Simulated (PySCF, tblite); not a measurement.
# C4H8AlCl4N: geometry, infrared bands and NMR shifts

Aim: predict the infrared bands and NMR shifts of C4H8AlCl4N (`[NH3+][Al@@H-]([Cl])[C@H]1C[C@@H]1C(Cl)(Cl)Cl`).

The runs use tblite 0.8.0 and PySCF 2.14.0, with density-fitted response routines of our own; the level of theory stands in each step. All values are computed, except where a source is named. Atoms count from 0, in the outputs and in this text.

### 1 The starting structure

18 atoms, charge 0, multiplicity 1; geometry from: force field or distance geometry start.

Bonds of the start (Å): N0–Al1 1.91, Al1–Cl2 2.23, Al1–C3 1.98, C3–C4 1.50, C4–C5 1.51, C5–C6 1.50, C6–Cl7 1.79, C6–Cl8 1.78, C6–Cl9 1.78, C5–C3 1.49, N0–H10 1.05, N0–H11 1.04, N0–H12 1.04, Al1–H13 1.60, C3–H14 1.11, C4–H15 1.10, C4–H16 1.09, C5–H17 1.11.

### 2 Relaxing the molecule with GFN2-xTB

What the job is given:

```
{"job": {"kind": "relax", "xc": "GFN2-xTB", "basis": "xTB"}, "charge": 0, "multiplicity": 1}
N     -2.469400     0.314600    -0.843500
Al    -1.736200    -0.514100     0.712700
Cl    -2.451000    -2.627200     0.817000
C      0.244600    -0.454100     0.742500
C      0.982300    -1.006100    -0.443700
C      0.995700     0.476500    -0.151400
C      2.356000     1.008100     0.178400
Cl     2.395000     1.942300     1.700200
Cl     3.471300    -0.380100     0.270800
Cl     2.926200     2.011100    -1.183500
H     -3.338400     0.834600    -0.552200
H     -2.678400    -0.452000    -1.516100
H     -1.783900     1.003800    -1.217300
H     -2.237400     0.189300     2.055600
H      0.688500    -0.637600     1.744000
H      0.440900    -1.231300    -1.376800
H      1.867900    -1.602800    -0.208200
H      0.317500     1.131200    -0.740100
```

Started as:

```bash
$ OMP_NUM_THREADS=1 python probes_run.py task.json out
```

One launch serves the whole session: the jobs run in the order shown.

Output:

```text
step      E/eV     max force
  0    -948.23727    3.596
  1    -948.60729    2.697
  2    -949.06343    1.343
  3    -949.14413    0.764
  4    -949.25766    0.658
  5    -949.29663    0.600
  6    -949.34943    0.374
  7    -949.36857    0.273
  8    -949.38712    0.327
  9    -949.40192    0.275
 10    -949.41283    0.309
 11    -949.42277    0.326
 12    -949.43228    0.266
 13    -949.43938    0.199
 14    -949.44474    0.159
 15    -949.44922    0.169
 16    -949.45310    0.130
 17    -949.45610    0.121
 18    -949.45831    0.109
 19    -949.46053    0.150
 20    -949.46329    0.186
 21    -949.46650    0.182
 22    -949.46983    0.167
 23    -949.47283    0.141
 24    -949.47547    0.148
 25    -949.47815    0.135
 26    -949.48093    0.139
 27    -949.48377    0.136
 28    -949.48690    0.182
 29    -949.49014    0.206
 30    -949.49300    0.150
 31    -949.49544    0.140
 32    -949.49761    0.116
 33    -949.49968    0.122
 34    -949.50200    0.156
 35    -949.50478    0.179
 36    -949.50813    0.157
 37    -949.51189    0.125
 38    -949.51539    0.134
 39    -949.51824    0.145
 40    -949.52108    0.176
 41    -949.52493    0.179
 42    -949.52970    0.191
 43    -949.53390    0.128
 44    -949.53667    0.105
 45    -949.53879    0.120
 46    -949.54091    0.175
 47    -949.54371    0.206
 48    -949.54689    0.158
 49    -949.54887    0.081
 50    -949.54960    0.077
 51    -949.55081    0.079
 52    -949.55164    0.106
 53    -949.55245    0.094
 54    -949.55309    0.066
 55    -949.55359    0.044
 56    -949.55394    0.042
 57    -949.55424    0.046
 58    -949.55450    0.037
 59    -949.55470    0.028
 60    -949.55484    0.034
 61    -949.55497    0.028
 62    -949.55514    0.035
 63    -949.55538    0.040
 64    -949.55565    0.039
 65    -949.55587    0.040
 66    -949.55607    0.031
 67    -949.55628    0.039
 68    -949.55658    0.051
 69    -949.55695    0.050
 70    -949.55737    0.051
 71    -949.55783    0.071
 72    -949.55845    0.081
 73    -949.55940    0.106
 74    -949.56072    0.124
 75    -949.56198    0.086
 76    -949.56272    0.056
 77    -949.56310    0.042
 78    -949.56343    0.065
 79    -949.56378    0.086
 80    -949.56421    0.062
 81    -949.56453    0.036
 82    -949.56466    0.023
 83    -949.56475    0.027
 84    -949.56488    0.031
 85    -949.56498    0.031
 86    -949.56507    0.028
 87    -949.56519    0.025
 88    -949.56536    0.036
 89    -949.56560    0.059
 90    -949.56591    0.077
 91    -949.56625    0.073
 92    -949.56652    0.044
 93    -949.56672    0.037
 94    -949.56690    0.036
 95    -949.56717    0.063
 96    -949.56752    0.080
 97    -949.56789    0.084
 98    -949.56824    0.047
 99    -949.56850    0.034
100    -949.56871    0.048
101    -949.56904    0.049
102    -949.56935    0.044
103    -949.56966    0.046
104    -949.56999    0.058
105    -949.57059    0.095
106    -949.57154    0.118
107    -949.57298    0.115
108    -949.57413    0.083
109    -949.57539    0.077
110    -949.57589    0.074
111    -949.57666    0.060
112    -949.57731    0.057
113    -949.57795    0.069
114    -949.57841    0.049
115    -949.57873    0.043
116    -949.57903    0.037
117    -949.57938    0.040
118    -949.57982    0.055
119    -949.58048    0.065
120    -949.58153    0.068
121    -949.58331    0.084
122    -949.58552    0.105
123    -949.58699    0.158
124    -949.58877    0.108
125    -949.59059    0.088
126    -949.59284    0.089
127    -949.59465    0.081
128    -949.59634    0.140
129    -949.59737    0.112
130    -949.59846    0.088
131    -949.59928    0.071
132    -949.60036    0.088
133    -949.60166    0.091
134    -949.60512    0.117
135    -949.60663    0.161
136    -949.60834    0.111
137    -949.60719    0.371
138    -949.61089    0.204
139    -949.61243    0.067
140    -949.61400    0.065
141    -949.61506    0.333
142    -949.61806    0.059
143    -949.61890    0.065
144    -949.61967    0.094
145    -949.61996    0.074
146    -949.62051    0.055
147    -949.62112    0.055
148    -949.62186    0.069
149    -949.62258    0.086
150    -949.62371    0.090
151    -949.62486    0.137
152    -949.62668    0.123
153    -949.62829    0.093
154    -949.63047    0.111
155    -949.63145    0.073
156    -949.63263    0.150
157    -949.63389    0.084
158    -949.63471    0.067
159    -949.63581    0.097
160    -949.63635    0.049
161    -949.63693    0.038
162    -949.63740    0.045
163    -949.63772    0.045
164    -949.63809    0.051
165    -949.63855    0.066
166    -949.63910    0.061
167    -949.63964    0.051
168    -949.64012    0.048
169    -949.64050    0.057
170    -949.64081    0.059
171    -949.64106    0.044
172    -949.64128    0.034
173    -949.64150    0.048
174    -949.64174    0.057
175    -949.64207    0.067
176    -949.64252    0.052
177    -949.64291    0.038
178    -949.64336    0.045
179    -949.64375    0.043
180    -949.64415    0.046
181    -949.64451    0.046
182    -949.64486    0.045
183    -949.64514    0.053
184    -949.64546    0.046
185    -949.64586    0.048
186    -949.64645    0.055
187    -949.64695    0.052
188    -949.64747    0.060
189    -949.64805    0.062
190    -949.64847    0.116
191    -949.64964    0.086
192    -949.65102    0.085
193    -949.65321    0.208
194    -949.65618    0.131
195    -949.66047    0.125
196    -949.66270    0.392
197    -949.66892    0.127
198    -949.67206    0.126
199    -949.67426    0.231
200    -949.67711    0.144
201    -949.67990    0.152
202    -949.68207    0.118
203    -949.68355    0.160
204    -949.68453    0.125
205    -949.68538    0.071
206    -949.68569    0.105
207    -949.68631    0.058
208    -949.68676    0.039
209    -949.68703    0.053
210    -949.68723    0.057
211    -949.68744    0.052
212    -949.68772    0.046
213    -949.68794    0.030
214    -949.68815    0.030
215    -949.68830    0.030
216    -949.68843    0.036
217    -949.68857    0.038
218    -949.68870    0.042
219    -949.68883    0.051
220    -949.68896    0.049
221    -949.68912    0.054
222    -949.68930    0.046
223    -949.68949    0.038
224    -949.68966    0.036
225    -949.68980    0.041
226    -949.68995    0.032
227    -949.69010    0.035
228    -949.69031    0.038
229    -949.69055    0.051
230    -949.69082    0.050
231    -949.69105    0.034
232    -949.69122    0.030
233    -949.69135    0.033
234    -949.69152    0.031
235    -949.69178    0.031
236    -949.69200    0.024
237    -949.69212    0.020
238    -949.69221    0.017
239    -949.69227    0.019
240    -949.69232    0.015
241    -949.69236    0.021
242    -949.69241    0.022
243    -949.69248    0.020
244    -949.69257    0.023
245    -949.69271    0.024
246    -949.69289    0.028
247    -949.69306    0.027
248    -949.69320    0.041
249    -949.69328    0.044
250    -949.69344    0.026
251    -949.69362    0.025
252    -949.69376    0.027
253    -949.69390    0.034
254    -949.69403    0.030
255    -949.69421    0.026
256    -949.69432    0.029
257    -949.69439    0.022
258    -949.69443    0.014
259    -949.69447    0.010
260    -949.69448    0.018
261    -949.69450    0.015
262    -949.69452    0.014
263    -949.69454    0.008
```

Along the way: (not every step is listed)

```csv
step,energy from step 0 (eV),largest force (eV/Å)
0,0.0000,3.5958
1,-0.3700,2.6967
2,-0.8262,1.3433
3,-0.9069,0.7638
4,-1.0204,0.6581
5,-1.0594,0.6004
6,-1.1122,0.3736
7,-1.1313,0.2726
8,-1.1499,0.3266
33,-1.2624,0.1219
58,-1.3172,0.0374
83,-1.3275,0.0267
108,-1.3369,0.0833
133,-1.3644,0.0915
158,-1.3974,0.0673
183,-1.4079,0.0535
208,-1.4495,0.0389
233,-1.4541,0.0330
258,-1.4572,0.0138
259,-1.4572,0.0099
260,-1.4572,0.0185
261,-1.4572,0.0146
262,-1.4573,0.0144
263,-1.4573,0.0079
```

Distances of close pairs at the start and the end, largest changes first:

```csv
bond,before (Å),after (Å),change (Å)
Al1–Cl2,2.233,2.033,-0.200
N0–Al1,1.909,2.079,+0.170
Al1–H13,1.597,1.548,-0.049
N0–H10,1.054,1.018,-0.036
N0–H12,1.041,1.016,-0.025
C5–H17,1.111,1.088,-0.023
C3–H14,1.111,1.088,-0.023
C3–C5,1.493,1.515,+0.022
```

The end geometry stands in the next job.

### 3 Infrared spectrum with GFN2-xTB

What the job is given:

```
{"job": {"kind": "ir", "xc": "GFN2-xTB", "basis": "xTB"}, "charge": 0, "multiplicity": 1}
N     -2.644766    -1.036348    -0.728902
Al    -1.617332     0.167598     0.619423
Cl    -2.618618    -0.185751     2.353662
C      0.234671    -0.488710     0.247188
C      0.746213     0.070342    -1.059660
C      1.154090     0.715215     0.220404
C      2.556976     0.634699     0.719637
Cl     2.580645     0.834032     2.498022
Cl     3.353640    -0.896150     0.332465
Cl     3.547734     1.953300     0.015993
H     -3.622136    -0.756430    -0.776432
H     -2.611432    -2.007521    -0.421989
H     -2.252532    -0.987172    -1.665343
H     -1.828669     1.538167    -0.067496
H      0.750456    -1.397027     0.551221
H      0.058917     0.639693    -1.674673
H      1.492812    -0.475279    -1.617353
H      0.710572     1.683658     0.442175
```

Output:

```text
mode    cm-1     km/mol
  1      22.6      3.42
  2      34.4      4.18
  3      51.4      3.63
  4      72.1      2.41
  5      97.0      7.17
  6     108.6      0.14
  7     139.5      3.92
  8     147.1      4.44
  9     167.0      1.83
 10     205.0      1.15
 11     223.2      4.08
 12     251.4      6.43
 13     286.5      4.47
 14     336.7      5.45
 15     357.1      8.59
 16     381.2     20.00
 17     390.0     42.40
 18     401.2     44.17
 19     511.1      9.21
 20     529.6      4.99
 21     585.2    256.04
 22     618.7      8.30
 23     668.7     72.16
 24     687.1    380.44
 25     691.7    151.26
 26     858.8      4.50
 27     895.7      5.02
 28     941.1     14.13
 29    1003.2      2.68
 30    1030.1     79.46
 31    1061.2      3.47
 32    1108.8      8.90
 33    1128.8      4.53
 34    1211.9     19.46
 35    1225.0    321.34
 36    1236.7      6.17
 37    1364.2      8.96
 38    1450.5      3.60
 39    1478.0     47.94
 40    1479.5     43.48
 41    1768.7    175.38
 42    2975.2     13.51
 43    2989.7     24.58
 44    3024.9     19.56
 45    3083.3     29.79
 46    3359.7     39.32
 47    3378.2     32.18
 48    3399.4     24.19
```

Which atoms move in the most intense modes:

```csv
cm⁻¹,km/mol,atoms
585,256.0,"H13 71 %, Al1 14 %"
669,72.2,"C6 54 %, H13 24 %"
687,380.4,"H13 31 %, C6 31 %, Al1 21 %"
692,151.3,C6 60 %
1030,79.5,"H17 19 %, C3 17 %, C6 17 %, C5 13 %"
1225,321.3,"H11 28 %, H10 28 %, H12 28 %, N0 15 %"
1478,47.9,"H12 54 %, H11 25 %, H10 15 %"
1769,175.4,H13 97 %
```

### 4 Nuclear shieldings: PBE0/pcSseg-1

Settings changed since step 3:

```diff
@@ -1,2 +1,2 @@
-{"job": {"kind": "ir", "xc": "GFN2-xTB", "basis": "xTB"}, "charge": 0, "multiplicity": 1}
+{"job": {"kind": "nmr", "xc": "PBE0", "basis": "pcSseg-1"}, "charge": 0, "multiplicity": 1}
 N     -2.644766    -1.036348    -0.728902
```

With the program's defaults for keys left out, this is: GIAO PBE0/pcSseg-1 NMR shielding, non-relativistic, gas phase.

Output:

```text
coarse grid: 18488 points
cycle   1  E = -2294.0379044483  dE =  1.300e+00  |g| = 6.903e-01  |ddm| = 4.037e+00
cycle   2  E = -2293.8595756555  dE =  1.783e-01  |g| = 1.172e+00  |ddm| = 1.615e+00
cycle   3  E = -2294.1577462559  dE = -2.982e-01  |g| = 1.341e-01  |ddm| = 1.126e+00
cycle   4  E = -2294.1613704015  dE = -3.624e-03  |g| = 6.008e-02  |ddm| = 2.121e-01
cycle   5  E = -2294.1621908521  dE = -8.205e-04  |g| = 1.403e-02  |ddm| = 7.465e-02
cycle   6  E = -2294.1622366397  dE = -4.579e-05  |g| = 3.049e-03  |ddm| = 1.853e-02
cycle   7  E = -2294.1622386047  dE = -1.965e-06  |g| = 8.236e-04  |ddm| = 4.176e-03
final grid: 157680 points
cycle   8  E = -2294.2125423191  dE = -5.680e-05  |g| = 9.539e-03  |ddm| = 3.111e-02
cycle   9  E = -2294.2125294685  dE =  1.285e-05  |g| = 1.160e-02  |ddm| = 1.793e-02
cycle  10  E = -2294.2125593461  dE = -2.988e-05  |g| = 2.025e-03  |ddm| = 1.209e-02
cycle  11  E = -2294.2125600834  dE = -7.373e-07  |g| = 7.084e-04  |ddm| = 2.729e-03
cycle  12  E = -2294.2125601986  dE = -1.152e-07  |g| = 9.141e-05  |ddm| = 6.985e-04
cycle  13  E = -2294.2125602004  dE = -1.807e-09  |g| = 2.977e-05  |ddm| = 1.394e-04
cycle  14  E = -2294.2125602006  dE = -2.046e-10  |g| = 7.086e-06  |ddm| = 4.053e-05
converged SCF energy = -2294.2125602006

GIAO shielding tensors (ppm)
atom      isotropic    diamagn.    paramagn.     s11        s22        s33       span
  0 N      230.851     316.270     -85.419    225.575    229.220    237.759     12.183
  1 Al     421.374     794.793    -373.419    353.082    441.518    469.524    116.442
  2 Cl     988.558    1148.790    -160.233    932.418    981.688   1051.567    119.149
  3 C      181.659     250.320     -68.661    145.785    188.390    210.803     65.017
  4 C      175.965     249.953     -73.988    152.202    174.373    201.318     49.116
  5 C      149.888     251.576    -101.689    108.117    135.583    205.963     97.846
  6 C       59.945     238.323    -178.378     57.979     58.805     63.052      5.073
  7 Cl     428.956    1144.428    -715.471     91.280    244.051    951.538    860.257
  8 Cl     557.371    1145.200    -587.828    205.973    490.118    976.022    770.049
  9 Cl     428.760    1143.953    -715.193     83.557    246.175    956.549    872.992
 10 H       29.690      26.249       3.441     23.375     25.365     40.331     16.956
 11 H       29.555      28.332       1.223     24.475     26.046     38.143     13.668
 12 H       29.501      29.941      -0.440     22.036     27.699     38.769     16.733
 13 H       28.406      30.112      -1.705     24.469     27.777     32.973      8.504
 14 H       31.625      30.349       1.275     24.729     31.233     38.911     14.182
 15 H       31.419      31.384       0.035     25.207     28.402     40.647     15.440
 16 H       30.700      30.147       0.553     24.047     30.159     37.893     13.845
 17 H       29.965      30.497      -0.532     22.941     30.610     36.345     13.404
```

Run time: 75 s. Hardware: 1 thread of Arm Neoverse V1, shared host; peak memory 1.1 GiB.

The references, computed at this level on geometries of the same kind, shield at (ppm): 1H TMS 31.72, 13C TMS 186.9, 15N NH3 267.7, 27Al AlH4- 490.0, 35Cl HCl 950. Their shielding less the atom's gives the shift. The references are single molecules in the gas phase, so shifts against H2O, NH3, PH3, H3PO4 or CFCl3 are not on the usual liquid scales and can be off by tens of ppm. Shifts against hydride references such as AlH4− lie on their own scale. Atoms listed in one row are averaged.

```csv
atoms,environment,σ (ppm),δ (ppm)
C6,fully substituted sp3 carbon bonded to 3 Cl,59.9,127.0
C5,three-membered-ring carbon,149.9,37.0
C4,three-membered-ring carbon,176.0,11.0
C3,three-membered-ring carbon,181.7,5.3
H13,"hydrogen on an aluminium bonded to C, Cl, N",28.41,3.31
"H10, H11, H12",hydrogen on a donor nitrogen of a Lewis adduct,29.58,2.13
H17,hydrogen on a three-membered-ring carbon,29.97,1.75
H16,hydrogen on a three-membered-ring carbon,30.70,1.02
H15,hydrogen on a three-membered-ring carbon,31.42,0.30
H14,hydrogen on a three-membered-ring carbon,31.62,0.09
N0,donor nitrogen of a Lewis adduct,230.9,36.9
Al1,"aluminium bonded to C, Cl, N, H",421.4,68.6
"Cl7, Cl8, Cl9",chlorine bonded to C,472,478
Cl2,chlorine bonded to Al,989,-39
```

Charges from the same density, by scheme (e):

```csv
atoms,Mulliken,IAO,Hirshfeld,ESP fit
N0,-0.48,-0.62,-0.16,-0.67
Al1,0.91,0.78,0.37,0.63
Cl2,-0.39,-0.38,-0.23,-0.34
C3,-0.51,-0.49,-0.21,-0.35
C4,-0.14,-0.28,-0.10,-0.35
C5,-0.12,-0.14,-0.08,0.07
C6,-0.36,0.04,0.10,-0.61
"Cl7, Cl8, Cl9",0.03,-0.05,-0.04,0.09
```

Mayer bond orders: N0–Al1 0.36, Al1–Cl2 0.98, Al1–C3 0.70, C3–C4 0.94, C4–C5 0.94, C5–C6 0.89, C6–Cl7 1.05, C6–Cl8 1.03, C6–Cl9 1.04, C5–C3 0.90.

Ring of atoms C3, C4, C5: NICS(0) -45.4, NICS(1) -10.2, NICS(1)zz -25.7 ppm (means of both faces).

In rings of three or four atoms NICS is ruled by the nearby σ bonds, so it says little on aromaticity.

### 5 Outcome

```
                                                                quantity                                   value
                               strongest single infrared mode (GFN2-xTB)                    687 cm⁻¹, 380 km/mol
                                            zero-point energy (GFN2-xTB)                           70.6 kcal/mol
                                  13C shifts against TMS (PBE0/pcSseg-1)              127.0, 37.0, 11.0, 5.3 ppm
  1H shifts against TMS (PBE0/pcSseg-1, means over atoms taken as alike)  3.31, 2.13, 1.75, 1.02, 0.30, 0.09 ppm
                                  15N shifts against NH3 (PBE0/pcSseg-1)                                36.9 ppm
                               27Al shifts against AlH4- (PBE0/pcSseg-1)                                68.6 ppm
35Cl shifts against HCl (PBE0/pcSseg-1, means over atoms taken as alike)                            478, -39 ppm
```

In words: Over 263 steps the energy fell by 1.457 eV; of the close pairs, Al1–Cl2 changed most, 2.233 to 2.033 Å. No mode is imaginary among the 48: a minimum at this level. The strongest single mode, at 687 cm⁻¹, is carried by H13, C6, Al1. GFN2-xTB is a fitted tight-binding method: band positions and strengths are rough. Its intensities can rank the bands wrongly. C6 stands next to heavy halogen, whose spin-orbit shielding this run leaves out, so the computed shift lies too far downfield, most of all for carbon beside Br or I. At PBE0/pcSseg-1: The largest span, 834 ppm, is at Cl7, Cl8, Cl9, where the paramagnetic term is -673 ppm.
